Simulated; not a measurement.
# ScTa2N3: what a guessed cell relaxes into, part 4 of 4

Where does this trial cell of ScTa2N3 go when cell and atoms are let free?

DFT PBE, scalar-relativistic, plane waves, PAW. The steps go on from the part before.

### 7 A run with other settings

input.yaml reads:

```yaml
crystal:
  lattice:
    - [4.6835646091, 0.0, 0.0]
    - [-2.3417823045, 4.0560859317, 0.0]
    - [0.0, 0.0, 4.6216585247]
  atoms:
    - { symbol: Sc, position: [0.3333333333, 0.6666666667, 0.0] }
    - { symbol: Ta, position: [0.0, 0.0, 0.5] }
    - { symbol: Ta, position: [0.3333333333, 0.6666666667, 0.5] }
    - { symbol: "N", position: [0.6666666667, 0.3333333333, 0.1259206094] }
    - { symbol: "N", position: [0.6666666667, 0.3333333333, 0.8740793906] }
    - { symbol: "N", position: [0.0, 0.0, 0.0] }
basis:
  ecutwfc: 420
kpoints:
  mp_grid: { grid: [12, 12, 8] }
hamiltonian:
  xc: pbe
  hubbard: { sites: [{ species: Sc, l: d, u_eff: 40.0 }] }
scf:
  occupations: { method: gaussian, width: 0.1 }
  max_iter: 80
output:
  forces: true
  eigenvalues: true
  stress: true
```

Started as:

```sh
$ dft run input.yaml --threads 1 --pin off --max-ram 2560MiB --backend cpu --events-out ev --progress --plain --runs-dir out
```

Output, shortened:

```text
Warning: RAYON_NUM_THREADS=1 ignored (pool sized by the plan → 1); use --threads N
Sc: projections on atomic orbitals take those of the free atom [Ne] 3s2 3p6 3d1 4s2, of charge +0.00 (hamiltonian.pseudopotentials.projection_atoms); the dataset's partial waves leave at most 3.7e-7 of an orbital's norm unspanned inside its sphere
[...]
  atom   3  Ta     0.00000000    -0.00000000    -0.00000000
  atom   4  N     -0.00000000     0.00000000     1.04454423
  atom   5  N      0.00000000     0.00000000    -1.04454423
  atom   6  N      0.00000000     0.00000000     0.00000000
[...]
--- Stress (GPa, compression-positive) ---
       10.706753       0.000000      -0.000000
        0.000000      10.706753       0.000000
       -0.000000       0.000000      78.410116
  P = ⅓ Tr σ = 33.2745 GPa (332.745 kbar)
--- Band table (eV; the first three rows and the last of 95) ---
[...]
Occupation matrices written to <dir>
```

It took 97 s on 1 thread of Intel Xeon at 2.50GHz (Skylake/Cascade Lake), shared host; peak memory 0.68 GiB.

### 8 Can this result be trusted?

This run ends as converged, with warnings (filled band counts differ across k points). It gives a pressure of 33 GPa, far from the sound run.

In the input, hamiltonian.hubbard.sites is [{species: Sc, l: d, u_eff: 40.0}]. A U of this value distorts the shell's occupations and the levels near the Fermi energy.

To undo it: delete hamiltonian.hubbard.sites.

| run | ending | energy change | pressure (GPa) | gap (eV) | force (eV/Å) | cycles | time |
| --- | --- | --- | --- | --- | --- | --- | --- |
| step 6 | converged | 0 | 0.0 | 0.00 | 0.00 | - | 5.8 min |
| altered | converged | +2.63 eV/atom (Hubbard term changed: no physical gain or loss) | 33.3 | 0.00 | 1.04 | 13 | 97 s |

Changing the Hubbard U moves the energy by +2.63 eV/atom, and the pressure goes from 0.0 to 33.3 GPa and the largest force goes from 0.00 to 1.04 eV/Å. The U term adds an energy of its own, so the shift says nothing about which run is better.

### 9 Summary of results

The summary covers parts 1 to 4. Changes of volume or cell count from the first structure of part 1.

| quantity | value |
| --- | --- |
| symmetry at the end (tolerance 0.05 Å) | space group P-6m2 (No. 187) |
| conventional cell | a = 4.684 Å, b = 4.684 Å, c = 4.622 Å, α = 90.00°, β = 90.00°, γ = 120.00° |
| volume | 14.63 Å³/atom |
| energy over the elements (uncorrected; H, N, O, F and Cl as molecules) | +1.03 eV/atom |
| gap on the mesh | none (metal) |

In words: The space group P-6m2 (No. 187) is kept, and the volume per atom shrinks by 4.4 % from the first guess. With a positive formation energy it can't be a ground state. No finished test with a distortion of lower symmetry is shown, so the end may be a saddle point. The runs treat Ta without spin-orbit coupling. Other magnetic orders were not searched.
